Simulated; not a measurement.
## GeH₂O, SMILES [OH][GeH]: a geometry optimisation

Run with the DFT code, driven from Python.

The script, `opt_geh2o.py`:
```python
# -*- coding: utf-8 -*-
"""Geometry optimisation of GeH2O."""

import dft as az
from ase import Atoms
import numpy as np

BASIS = "def2-SVP"
METHOD = "mp2"

atoms = Atoms(["O", "Ge", "H", "H"], positions=[
    (-0.1038, -0.7995, 0.6077),
    (0.328, 0.5436, -0.5331),
    (0.6289, -1.3076, 0.6848),
    (-0.7976, 1.5032, -0.7797),
])
geh2o = az.Crystal.molecule_from_ase(atoms)

setup = (
    geh2o.calculation()
    .basis(gaussian=BASIS)
    .correlation(METHOD)
)
symbols = [site.symbol for site in geh2o.cartesian_sites]
start = np.array([site.position_ang for site in geh2o.cartesian_sites], dtype=float)
def progress(event):
    if event["event"] == "relax_step":
        row = event["data"]
        print(f"step {row['step']:3d}  E = {row['lagrangian_ev']:.6f} eV  max force {row['allowed_force_max_ev_ang']:.4f} eV/A")


summary = setup.relax(force_tolerance=0.005).session().plan().execute(on_event=progress).report
end = np.array(summary["positions_ang"])

print("reference energy %16.6f eV" % summary["reference_energy_ev"])
print("total energy     %16.6f eV" % summary["free_energy_ev"])
print("occupied (up, down):", summary["n_occupied"], " virtual:", summary["n_virtual"], " frozen:", summary["n_frozen"])

print("bond        before    after (A)")
for i, j in [(0, 1), (0, 2), (1, 3)]:
    d0, d1 = (np.linalg.norm(xyz[i] - xyz[j]) for xyz in (start, end))
    print(f"{symbols[i]}{i}-{symbols[j]}{j}".ljust(10), f"{d0:8.4f} {d1:8.4f}")

charges = summary["charge_distribution"]
dipole = np.array(charges["dipole_moment_e_ang"]) * 4.803205
print("dipole (D): {:.3f} {:.3f} {:.3f}, length {:.3f}".format(*dipole, np.linalg.norm(dipole)))
print("atom  Mulliken   Lowdin")
for symbol, m, l in zip(symbols, charges["mulliken_charges_e"], charges["lowdin_charges_e"]):
    print(f"{symbol:4s} {m:9.3f} {l:8.3f}")
with open("geh2o_opt.xyz", "w") as handle:
    handle.write(f"{len(symbols)}\nrelaxed GeH2O\n")
    handle.writelines(f"{s:2s} {x:11.6f} {y:11.6f} {z:11.6f}\n" for s, (x, y, z) in zip(symbols, end))
```

```console
$ python opt_geh2o.py
step   1  E = -58543.762098 eV  max force 4.7852 eV/A
step   2  E = -58544.281537 eV  max force 0.7389 eV/A
step   3  E = -58544.298036 eV  max force 0.3818 eV/A
step   4  E = -58544.307655 eV  max force 0.0410 eV/A
step   5  E = -58544.307764 eV  max force 0.0074 eV/A
step   6  E = -58544.307765 eV  max force 0.0048 eV/A
reference energy    -58533.255813 eV
total energy        -58544.307765 eV
occupied (up, down): [11, 11]  virtual: [35, 35]  frozen: 10
bond        before    after (A)
O0-Ge1       1.8143   1.7894
O0-H2        0.8950   0.9675
Ge1-H3       1.4995   1.5751
dipole (D): 1.188 -0.524 -0.096, length 1.302
atom  Mulliken   Lowdin
O       -0.457    0.035
Ge       0.414    0.119
H        0.201   -0.024
H       -0.158   -0.130
```

File `geh2o_opt.xyz` afterwards:
```text
4
relaxed GeH2O
O    -0.133827   -0.666983    0.525669
Ge    0.494714    0.562642   -0.612333
H     0.557799   -1.315783    0.717342
H    -0.863186    1.359824   -0.650978
```

Caveats:
- Total energies depend on the basis set; only differences at equal settings carry meaning.
- The end point is the stationary point reached from this start; no frequency run checks that it is a minimum, and the basis set is modest.
- The Löwdin charges here are taken after orthogonalising the functions within each atom; they differ from plain Löwdin charges, and their signs can be unphysical.
- It ran for 6.6 s on 1 thread of Arm Neoverse V2, on a shared host, peak memory 0.19 GiB.

(A comment or docstring line of the script was reworded after the run, the code is as it ran; lines on the test bed's own set-up are left out of the output.)
